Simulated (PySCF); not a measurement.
# One shape, several levels: C2H6OZn (SMILES C[O][Zn][CH3])

Aim: a comparison of 3 runs (HF/STO-3G, PBE0/def2-SVP, wB97X/pcseg-1) of C2H6OZn. 

The calculation is run with PySCF 2.14.0.

### 1 The structure to begin with

C2H6OZn has 10 atoms, charge 0, and is taken as a singlet. As SMILES, `C[O][Zn][CH3]`. The shape comes from GFN2-xTB, which is rough for such elements, and wasn't checked as a minimum.

Bond lengths: C1–O2 1.392 Å, O2–Zn3 1.740 Å, Zn3–C4 1.996 Å, C1–H5 1.097 Å, C1–H6 1.097 Å, C1–H7 1.097 Å, C4–H8 1.081 Å, C4–H9 1.084 Å, C4–H10 1.083 Å. Some angles: C1–O2–Zn3 149.1°, O2–Zn3–C4 139.7°, O2–C1–H5 111.9°, O2–C1–H6 107.9°, O2–C1–H7 111.9°, Zn3–C4–H8 114.2°, Zn3–C4–H9 107.1°, Zn3–C4–H10 110.0°, H5–C1–H6 108.2°, H5–C1–H7 108.5°.

### 2 Energy and gradient at HF/STO-3G (run 1)

The input, run.py:

```python
from pyscf import gto, scf

molecule = gto.M(
    atom='''
C     -0.917424     3.725236    -2.350309
O     -0.219964     1.738170    -0.773427
Zn    -0.039779    -1.498780    -0.225577
C      0.968447    -3.904401     2.498842
H      0.122662     3.693375    -4.143225
H     -0.474737     5.499859    -1.374851
H     -2.948332     3.703372    -2.768827
H      0.135380    -5.761548     2.326782
H      0.369441    -3.082729     4.278189
H      3.004268    -4.112592     2.532384
''',
    charge=0,
    basis='sto-3g',
    max_memory=1860,
    verbose=3,
    unit='bohr',
)

myscf = scf.RHF(molecule)
myscf.conv_tol = 1e-10
myscf.kernel()
if not myscf.converged:
    myscf = myscf.newton().run(myscf.mo_coeff, myscf.mo_occ)

energy = myscf.e_tot
print('Final energy', energy)
grad = myscf.nuc_grad_method().kernel()
dip = myscf.dip_moment()
pop, q = myscf.mulliken_pop()
```

Command:

```console
$ OMP_NUM_THREADS=1 python run.py
```

What it wrote:

```text
converged SCF energy = -1909.4276992786
Final energy -1909.4276992785988
[... 8 lines left out ...]
Dipole moment(X, Y, Z, Debye):  0.06439,  0.83214,  0.27382
[... 50 lines left out ...]
charge of    9H =      0.03245
```

Run time: 1.9 s. Hardware: 1 thread of Arm Neoverse V2, shared host; peak memory 0.12 GiB.

### 3 Energy and forces at PBE0/def2-SVP (run 2)

run.py: that of step 2 with these lines changed.

```diff
@@ -1,4 +1,4 @@
-from pyscf import gto, scf
+from pyscf import gto, dft
 
-molecule = gto.M(
+mol = gto.M(
     atom='''
@@ -15,11 +15,12 @@
 ''',
+    basis='def2-svp',
+    unit='bohr',
+    max_memory=1860,
     charge=0,
-    basis='sto-3g',
-    max_memory=1860,
     verbose=3,
-    unit='bohr',
 )
 
-myscf = scf.RHF(molecule)
+myscf = dft.RKS(mol, xc='pbe0')
 myscf.conv_tol = 1e-10
+myscf.grids.level = 5
 myscf.kernel()
@@ -28,6 +29,5 @@
 
-energy = myscf.e_tot
-print('Final energy', energy)
+e_tot = myscf.e_tot
+print('E = %.10f Eh' % e_tot)
 grad = myscf.nuc_grad_method().kernel()
-dip = myscf.dip_moment()
-pop, q = myscf.mulliken_pop()
+myscf.analyze()
```

Command:

```console
$ OMP_NUM_THREADS=1 python run.py
```

What it wrote:

```text
converged SCF energy = -1933.62257077572
[... 22 lines left out ...]
MO #13  energy= -0.9607562134465   occ= 2
[... 17 lines left out ...]
MO #31  energy= 0.0892426996555926 occ= 0
[... 17 lines left out ...]
MO #49  energy= 0.692014642897329  occ= 0
[... 17 lines left out ...]
MO #67  energy= 1.55774254773902   occ= 0
[... 17 lines left out ...]
MO #85  energy= 2.48724878065802   occ= 0
[... 17 lines left out ...]
MO #103 energy= 6.58725082468889   occ= 0
[... 11 lines left out ...]
Dipole moment(X, Y, Z, Debye): -0.53663, -1.23744, -1.26773
```

Wall time 38 s (1 thread of Arm Neoverse V2, shared host); peak memory 1 GiB.

### 4 Energy and forces at wB97X/pcseg-1 (run 3)

The input, input.py:

```python
import pyscf.grad
from pyscf import gto, dft

system = gto.Mole()
system.atom = [
    ('C', (-0.485480, 1.971310, -1.243730)),
    ('O', (-0.116400, 0.919800, -0.409280)),
    ('Zn', (-0.021050, -0.793120, -0.119370)),
    ('C', (0.512480, -2.066120, 1.322330)),
    ('H', (0.064910, 1.954450, -2.192500)),
    ('H', (-0.251220, 2.910400, -0.727540)),
    ('H', (-1.560190, 1.959740, -1.465200)),
    ('H', (0.071640, -3.048880, 1.231280)),
    ('H', (0.195500, -1.631310, 2.263920)),
    ('H', (1.589790, -2.176290, 1.340080)),
]
system.spin = 0
system.verbose = 4
system.basis = 'pcseg-1'
system.max_memory = 1860
system.build()

myscf = dft.RKS(system)
myscf.xc = 'wb97x'
myscf.grids.level = 5
myscf.conv_tol = 1e-10
myscf.kernel()
if not myscf.converged:
    myscf = myscf.newton().run(myscf.mo_coeff, myscf.mo_occ)

e_final = myscf.e_tot
print(f'total energy: {e_final:.8f} hartree')
grad = myscf.Gradients().kernel()
myscf.analyze()
```

Command:

```console
$ OMP_NUM_THREADS=1 python input.py
```

What it wrote:

```text
PySCF version 2.14.0

[... 111 lines left out ...]
MO #8   energy= -10.2367874260633  occ= 2
[... 18 lines left out ...]
MO #27  energy= -0.349540550627061 occ= 2
[... 18 lines left out ...]
MO #46  energy= 0.637059609564472  occ= 0
[... 18 lines left out ...]
MO #65  energy= 1.57861242533443   occ= 0
[... 18 lines left out ...]
MO #84  energy= 2.6633569406395    occ= 0
[... 18 lines left out ...]
MO #103 energy= 5.81292303989136   occ= 0
[... 116 lines left out ...]
Dipole moment(X, Y, Z, Debye): -0.61142, -1.22734, -1.44411
```

Wall time 72 s (1 thread of Arm Neoverse V2, shared host); peak memory 1 GiB.

### 5 The series

| run | level | integration grid | energy (Eh) | dipole moment (D) | HOMO energy (eV) | LUMO energy (eV) | wall time |
| --- | --- | --- | --- | --- | --- | --- | --- |
| 1 | HF/STO-3G | – | -1909.427699 | 0.88 | -4.62 | 6.43 | 1.9 s |
| 2 | PBE0/def2-SVP | 5 | -1933.622571 | 1.85 | -6.79 | -0.77 | 38 s |
| 3 | wB97X/pcseg-1 | 5 | -1934.195575 | 1.99 | -9.36 | 1.25 | 72 s |

### 6 Results

| quantity | value |
| --- | --- |
| run 3: total energy | -1934.19557 Eh |
| run 3: dipole moment | 1.99 D |
| run 3: HOMO energy | -9.36 eV |
| run 3: LUMO energy | 1.25 eV |
| run 3: HOMO–LUMO gap | 10.62 eV |
| run 3: largest force on an atom | 1.767 eV/Å |

The dipole moment (its size) runs from 0.88 D (HF/STO-3G) to 1.99 D (wB97X/pcseg-1). The two ends differ in method and basis. The two dipoles point in opposite directions. The HOMO–LUMO gap runs from 6.01 eV (PBE0/def2-SVP) to 11.06 eV (HF/STO-3G). Totals of different functionals can't be ranked against each other. In run 1 the basis is minimal, so the values are rough. All runs together took 1.9 min, the longest 72 s.
